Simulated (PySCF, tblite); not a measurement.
# C₂H₉AlO₄Ti, a small molecule taken as a stand-in for a surface group (titanium hydroxide): NMR shifts, core binding energies and electronic excitations, part 2 of 2

tblite 0.8.0 and PySCF 2.14.0. Atoms count from 0, parts from 1.

### 5 Core-electron binding energies: SCAN, X2C

Job settings and geometry (Å):

```
{"job": {"kind": "xps", "holes": 5}, "charge": 0, "multiplicity": 1}
O     -2.901036    -0.943154     1.232538
Ti    -1.275682    -0.226324     1.440669
O     -0.889541     0.168317     3.135644
O      0.144789    -1.208723     0.548349
O     -0.913030     1.024309     0.338762
Al     0.451847     0.269697    -0.669921
C      2.197950     1.064331    -0.277381
C     -0.123540    -0.271484    -2.461298
H     -3.567161    -1.231491     1.862874
H     -0.436753     0.926463     3.517531
H      0.345965    -2.144003     0.466135
H      3.026812     0.461626    -0.686838
H      2.372048     1.167293     0.806653
H      2.290996     2.071357    -0.718428
H      0.564860    -0.999219    -2.924404
H     -0.169438     0.595735    -3.141913
H     -1.128559    -0.724936    -2.448710
```

Method: delta-SCF UKS SCAN, pcX-2 on the ionised atom, pcseg-1 elsewhere, spin-free X2C.

The program printed:

```text
ground state, core basis on atom 0 (O), 209 functions
  cycle   1  E = -1478.33434744  |g| = 1.76e+00
  cycle   2  E = -1461.55747141  |g| = 7.99e+00
  cycle   3  E = -1478.48390249  |g| = 1.46e+00
  cycle   4  E = -1478.78293707  |g| = 9.66e-01
  cycle   5  E = -1478.90183834  |g| = 5.29e-01
  cycle   6  E = -1478.94984781  |g| = 2.60e-01
  cycle   7  E = -1478.96179443  |g| = 1.19e-01
  cycle   8  E = -1478.96446213  |g| = 2.02e-02
  cycle   9  E = -1478.96453238  |g| = 1.08e-02
  cycle  10  E = -1478.96455495  |g| = 3.60e-03
  cycle  11  E = -1478.96455565  |g| = 4.13e-04
  E(ground) = -1478.91799929 Eh
hole in O 1s of atom 0
  cycle   1  E = -1458.35812799  |g| = 2.23e+00
  cycle   2  E = -1454.47560234  |g| = 3.26e+00
  cycle   3  E = -1458.20436299  |g| = 1.27e+00
  cycle   4  E = -1455.74269509  |g| = 3.30e+00
  cycle   5  E = -1456.38007696  |g| = 2.37e+00
  cycle   6  E = -1458.93218919  |g| = 8.47e-01
  cycle   7  E = -1457.78346004  |g| = 1.41e+00
  cycle   8  E = -1459.19186423  |g| = 1.05e-01
  cycle   9  E = -1459.18634877  |g| = 1.59e-01
  cycle  10  E = -1459.19642612  |g| = 5.60e-02
  cycle  11  E = -1459.19786971  |g| = 1.41e-02
  cycle  12  E = -1459.19798194  |g| = 2.87e-03
  cycle  13  E = -1459.19798114  |g| = 2.47e-03
  cycle  14  E = -1459.19798338  |g| = 5.14e-04
  cycle  15  E = -1459.19798474  |g| = 2.07e-04
  E(ion) = -1459.15276989 Eh   <S^2> = 0.7621   hole on atom = 1.000   binding energy = 537.839 eV
ground state, core basis on atom 2 (O), 209 functions
  cycle   1  E = -1478.96446039  |g| = 1.36e-01
  cycle   2  E = -1478.95332913  |g| = 2.54e-01
  cycle   3  E = -1478.96559257  |g| = 6.23e-02
  cycle   4  E = -1478.96496803  |g| = 8.18e-02
  cycle   5  E = -1478.96642708  |g| = 5.86e-03
  cycle   6  E = -1478.96643019  |g| = 3.60e-03
  cycle   7  E = -1478.96642966  |g| = 7.73e-04
  cycle   8  E = -1478.96643307  |g| = 2.37e-04
  E(ground) = -1478.91790142 Eh
hole in O 1s of atom 2
  cycle   1  E = -1458.35327929  |g| = 2.23e+00
  cycle   2  E = -1454.60807843  |g| = 3.20e+00
  cycle   3  E = -1458.24106270  |g| = 1.24e+00
  cycle   4  E = -1454.49086940  |g| = 3.68e+00
  cycle   5  E = -1458.61076325  |g| = 1.28e+00
  cycle   6  E = -1455.34816974  |g| = 2.52e+00
  cycle   7  E = -1457.39933641  |g| = 1.59e+00
  cycle   8  E = -1459.16071264  |g| = 2.82e-01
  cycle   9  E = -1459.18417602  |g| = 1.40e-01
  cycle  10  E = -1459.18902566  |g| = 8.90e-02
  cycle  11  E = -1459.19209628  |g| = 3.57e-02
  cycle  12  E = -1459.19254194  |g| = 1.62e-02
  cycle  13  E = -1459.19264258  |g| = 6.26e-03
  cycle  14  E = -1459.19266017  |g| = 1.89e-03
  cycle  15  E = -1459.19266241  |g| = 4.30e-04
  E(ion) = -1459.14595838 Eh   <S^2> = 0.7623   hole on atom = 1.000   binding energy = 538.022 eV
ground state, core basis on atom 3 (O), 209 functions
  cycle   1  E = -1478.96128866  |g| = 1.40e-01
  cycle   2  E = -1478.94852729  |g| = 2.70e-01
  cycle   3  E = -1478.96165323  |g| = 8.93e-02
  cycle   4  E = -1478.96173099  |g| = 8.82e-02
  cycle   5  E = -1478.96339668  |g| = 1.38e-02
  cycle   6  E = -1478.96343563  |g| = 3.27e-03
  cycle   7  E = -1478.96343610  |g| = 1.46e-03
  cycle   8  E = -1478.96343911  |g| = 5.16e-04
  cycle   9  E = -1478.96343732  |g| = 1.40e-04
  E(ground) = -1478.91650909 Eh
hole in O 1s of atom 3
  cycle   1  E = -1458.32798379  |g| = 2.23e+00
  cycle   2  E = -1456.07546350  |g| = 2.70e+00
  cycle   3  E = -1458.46196789  |g| = 1.13e+00
  cycle   4  E = -1456.97942395  |g| = 2.59e+00
  cycle   5  E = -1459.02930247  |g| = 5.67e-01
  cycle   6  E = -1459.09658311  |g| = 3.80e-01
  cycle   7  E = -1459.14707978  |g| = 1.48e-01
  cycle   8  E = -1459.15649681  |g| = 4.29e-02
  cycle   9  E = -1459.15714400  |g| = 2.58e-02
  cycle  10  E = -1459.15742352  |g| = 4.40e-03
  cycle  11  E = -1459.15743118  |g| = 8.17e-04
  cycle  12  E = -1459.15743141  |g| = 4.90e-04
  E(ion) = -1459.11216264 Eh   <S^2> = 0.7615   hole on atom = 1.000   binding energy = 538.904 eV
ground state, core basis on atom 4 (O), 209 functions
  cycle   1  E = -1478.96298968  |g| = 1.53e-01
  cycle   2  E = -1478.94051739  |g| = 3.64e-01
  cycle   3  E = -1478.96251520  |g| = 1.23e-01
  cycle   4  E = -1478.96448836  |g| = 7.69e-02
  cycle   5  E = -1478.96566919  |g| = 2.62e-02
  cycle   6  E = -1478.96580611  |g| = 5.37e-03
  cycle   7  E = -1478.96581370  |g| = 1.19e-03
  cycle   8  E = -1478.96581373  |g| = 4.37e-04
  E(ground) = -1478.91905185 Eh
hole in O 1s of atom 4
  cycle   1  E = -1458.38115059  |g| = 2.25e+00
  cycle   2  E = -1455.82967497  |g| = 2.92e+00
  cycle   3  E = -1458.29857006  |g| = 1.24e+00
  cycle   4  E = -1458.43720892  |g| = 1.50e+00
  cycle   5  E = -1457.57616616  |g| = 1.42e+00
  cycle   6  E = -1459.20821519  |g| = 2.69e-01
  cycle   7  E = -1459.23202548  |g| = 1.47e-01
  cycle   8  E = -1459.23455960  |g| = 1.39e-01
  cycle   9  E = -1459.24094249  |g| = 7.61e-02
  cycle  10  E = -1459.24354438  |g| = 2.00e-02
  cycle  11  E = -1459.24367704  |g| = 1.08e-02
  cycle  12  E = -1459.24372408  |g| = 1.07e-03
  cycle  13  E = -1459.24372564  |g| = 3.71e-04
  E(ion) = -1459.19804313 Eh   <S^2> = 0.7666   hole on atom = 1.000   binding energy = 536.636 eV
ground state, core basis on atom 5 (Al), 220 functions
  cycle   1  E = -1479.00469251  |g| = 2.85e-01
  cycle   2  E = -1478.96308867  |g| = 4.68e-01
  cycle   3  E = -1478.98557417  |g| = 3.36e-01
  cycle   4  E = -1479.00637105  |g| = 1.07e-01
  cycle   5  E = -1479.00873806  |g| = 4.69e-02
  cycle   6  E = -1479.00915985  |g| = 1.54e-02
  cycle   7  E = -1479.00921142  |g| = 5.33e-03
  cycle   8  E = -1479.00921898  |g| = 1.31e-03
  cycle   9  E = -1479.00921644  |g| = 1.87e-04
  E(ground) = -1478.92959573 Eh
hole in Al 2p of atom 5
  cycle   1  E = -1475.79799528  |g| = 1.09e+00
  cycle   2  E = -1475.74125367  |g| = 9.67e-01
  cycle   3  E = -1476.01125297  |g| = 3.86e-01
  cycle   4  E = -1476.04605781  |g| = 2.93e-01
  cycle   5  E = -1476.07708968  |g| = 1.01e-01
  cycle   6  E = -1476.07764033  |g| = 1.06e-01
  cycle   7  E = -1476.08229643  |g| = 1.72e-02
  cycle   8  E = -1476.08243213  |g| = 6.40e-03
  cycle   9  E = -1476.08244520  |g| = 3.17e-03
  cycle  10  E = -1476.08244907  |g| = 7.39e-04
  cycle  11  E = -1476.08244996  |g| = 4.39e-04
  E(ion) = -1476.01051227 Eh   <S^2> = 0.7519   hole on atom = 1.004   binding energy = 79.432 eV
  2p3/2 = 79.456 eV   2p1/2 = 79.950 eV
```

Wall time 88 s (1 thread of Intel Xeon Platinum 8375C at 2.90GHz, shared host); peak memory 0.8 GiB.

Binding energies by hole, beside the orbital energy of the ground state; the difference holds orbital relaxation and, for a density functional, its self-interaction error:

```
       hole  stands for                 environment  ΔSCF (eV; 2p as the shell's mean)  −ε (eV)   ⟨S²⟩
  O1s on O0          O0      oxygen bonded to Ti, H                             537.84    516.7  0.762
  O1s on O2          O2      oxygen bonded to Ti, H                             538.02    516.9  0.762
  O1s on O3          O3  oxygen bonded to Al, Ti, H                             538.90    517.5  0.762
  O1s on O4          O4     oxygen bonded to Al, Ti                             536.64    516.1  0.767
Al2p on Al5         Al5                                                          79.62     69.9  0.752
```

With the spin-orbit splitting: Al5 2p3/2 79.46, 2p1/2 79.95 eV. The table gives each 2p level as the mean over the whole 2p shell (two parts 2p3/2, one part 2p1/2), which differs a little from the single hole in the log.

### 6 TDDFT and polarisability: CAM-B3LYP/def2-SVPD

Settings changed since step 5:

```diff
@@ -1,2 +1,2 @@
-{"job": {"kind": "xps", "holes": 5}, "charge": 0, "multiplicity": 1}
+{"job": {"kind": "uv", "xc": "CAM-B3LYP", "basis": "def2-SVPD", "nstates": 6, "ntriplets": 2, "ip": true}, "charge": 0, "multiplicity": 1}
 O     -2.901036    -0.943154     1.232538
```

With the program's defaults for keys left out, this is: TDDFT CAM-B3LYP/def2-SVPD, vertical, gas phase, core orbitals frozen in the response.

The program printed:

```text
coarse grid: 67136 points
cycle   1  E = -1473.6054980075  dE =  6.010e-01  |g| = 1.684e+00  |ddm| = 5.623e+00
cycle   2  E = -1466.3725342700  dE =  7.233e+00  |g| = 6.970e+00  |ddm| = 7.505e+00
cycle   3  E = -1474.0204077850  dE = -7.648e+00  |g| = 9.723e-01  |ddm| = 5.812e+00
cycle   4  E = -1474.1620967221  dE = -1.417e-01  |g| = 4.329e-01  |ddm| = 1.391e+00
cycle   5  E = -1474.1956313774  dE = -3.353e-02  |g| = 1.124e-01  |ddm| = 3.551e-01
cycle   6  E = -1474.1981807791  dE = -2.549e-03  |g| = 3.476e-02  |ddm| = 2.254e-01
cycle   7  E = -1474.1984142094  dE = -2.334e-04  |g| = 1.139e-02  |ddm| = 4.775e-02
cycle   8  E = -1474.1984389596  dE = -2.475e-05  |g| = 2.742e-03  |ddm| = 1.305e-02
cycle   9  E = -1474.1984408905  dE = -1.931e-06  |g| = 9.764e-04  |ddm| = 4.205e-03
final grid: 140744 points
cycle  10  E = -1474.1984733821  dE =  1.519e-07  |g| = 1.691e-03  |ddm| = 6.015e-03
cycle  11  E = -1474.1984716033  dE =  1.779e-06  |g| = 3.501e-03  |ddm| = 5.666e-03
cycle  12  E = -1474.1984739422  dE = -2.339e-06  |g| = 3.557e-04  |ddm| = 4.038e-03
cycle  13  E = -1474.1984739674  dE = -2.518e-08  |g| = 7.546e-05  |ddm| = 4.405e-04
cycle  14  E = -1474.1984739696  dE = -2.218e-09  |g| = 3.662e-05  |ddm| = 1.471e-04
cycle  15  E = -1474.1984739705  dE = -8.845e-10  |g| = 1.167e-05  |ddm| = 1.215e-04
converged SCF energy = -1474.1984739705

Static polarisability (au): isotropic 96.230, principal 77.234 99.826 111.631

Singlet excitations
state   eV       nm        f      main configurations
  1   5.0918    243.5   0.00932   H->L 0.65, H-2->L 0.26
  2   5.4784    226.3   0.00708   H->L+1 0.73, H-2->L+1 0.19
  3   5.7796    214.5   0.00897   H-2->L 0.57, H->L 0.26
  4   5.9074    209.9   0.00763   H->L+2 0.49, H->L+3 0.14, H-3->L 0.13
  5   5.9394    208.7   0.00599   H-3->L 0.47, H->L+2 0.14, H-1->L 0.10
  6   6.1167    202.7   0.00007   H-2->L+1 0.46, H-3->L+1 0.21, H->L+1 0.13

Triplet excitations (Tamm-Dancoff, eV): 4.9362 5.2797
Vertical ionisation energy (delta-SCF) = 9.2413 eV
Vertical electron affinity (delta-SCF) = 0.1167 eV
```

It took 5 min on 1 thread of Intel Xeon Platinum 8375C at 2.90GHz, shared host; peak memory 1.4 GiB.

The orbitals next to the gap, with their largest atomic shares:

```
orbital      eV                       atoms
 HOMO−3  -11.01   O4 44 %, O2 20 %, O3 14 %
 HOMO−2  -10.58    O4 47 %, O0 32 %, O3 5 %
 HOMO−1  -10.05  C7 23 %, C6 23 %, Al5 16 %
   HOMO   -8.53  C7 28 %, C6 28 %, Al5 18 %
   LUMO   -0.57   Ti1 73 %, O4 10 %, O3 5 %
 LUMO+1   -0.33    Ti1 76 %, O2 7 %, O0 6 %
 LUMO+2   -0.06  Ti1 61 %, O3 10 %, H10 7 %
```

With each of the 6 states as a Gaussian band of 0.4 eV half-width at 1/e, the curve within the window shown has maxima at 214 nm (ε 1,000) L/(mol cm). Beyond the last state computed it falls off for lack of states. The curve at chosen wavelengths:

| nm | ε (L/mol/cm) |
| --- | --- |
| 193 | 151 |
| 196 | 271 |
| 200 | 489 |
| 203 | 670 |
| 206 | 835 |
| 209 | 957 |
| 213 | 1031 |
| 216 | 1021 |
| 219 | 973 |
| 223 | 878 |
| 226 | 805 |
| 229 | 741 |
| 232 | 686 |
| 236 | 625 |
| 239 | 582 |
| 242 | 537 |
| 245 | 487 |
| 249 | 414 |
| 252 | 355 |
| 255 | 296 |
| 259 | 223 |
| 262 | 174 |
| 265 | 133 |
| 268 | 98 |
| 272 | 64 |
| 275 | 45 |

Further results of this job:

```
           property  computed
  dipole moment (D)      3.43
polarisability (Å³)     14.26
 HOMO–LUMO gap (eV)      7.95
      −ε(HOMO) (eV)      8.53
```

### 7 Results

This closing draws on all 2 parts.

| quantity | value |
| --- | --- |
| point group | C1 |
| rotational constants (main isotopes) | 2.14, 0.91, 0.75 GHz |
| ¹³C shifts against TMS (PBE0/pcSseg-1) | -11.2, -11.6 ppm |
| ¹H shifts against TMS (PBE0/pcSseg-1) | 8.13, 7.42, 3.57, -0.50, -0.53, -0.58, -0.62, -0.66, -0.72 ppm |
| ¹⁷O shifts against H2O (PBE0/pcSseg-1) | 707.2, 336.3, 331.7, 116.6 ppm |
| ²⁷Al shifts against AlH4- (PBE0/pcSseg-1) | 56.7 ppm |
| shieldings of Ti (PBE0/pcSseg-1) | Ti1 -223.2 ppm |
| O1s binding energies, SCAN/pcX-2 | O3 538.90, O2 538.02, O0 537.84, O4 536.64 eV |
| Al2p binding energies, SCAN/pcX-2 | Al5 79.62 eV |
| lowest singlet (CAM-B3LYP/def2-SVPD) | 5.09 eV (243 nm), f = 0.009 |
| lowest triplet | 4.94 eV |
| vertical ionisation energy (ΔSCF) | 9.24 eV |
| vertical electron affinity (ΔSCF) | 0.12 eV |

In words: Relaxing lowered the energy by 0.692 eV in 30 steps; the close pair that moved most is O3–Al5, from 2.107 to 1.940 Å (PBE0/def2-SVP). At PBE0/pcSseg-1: The largest span, 959 ppm, is at O4, where the paramagnetic term is -774 ppm. The O1s levels kept as sound span 2.27 eV, from O4 (oxygen bonded to Al, Ti) up to O3 (oxygen bonded to Al, Ti, H). The lowest singlet, at 5.09 eV, is HOMO→LUMO 0.65, HOMO−2→LUMO 0.26 and is weak. The lowest triplet lies 0.16 eV below the lowest singlet (triplets in Tamm-Dancoff, singlets in full TDDFT). ΔSCF puts the ionisation energy at 9.24 eV, 0.71 eV above −ε(HOMO). A capped cluster stands for the solid here, so long-range fields and strain are missing, and bands or shifts of the capping hydrogens have no counterpart in it.
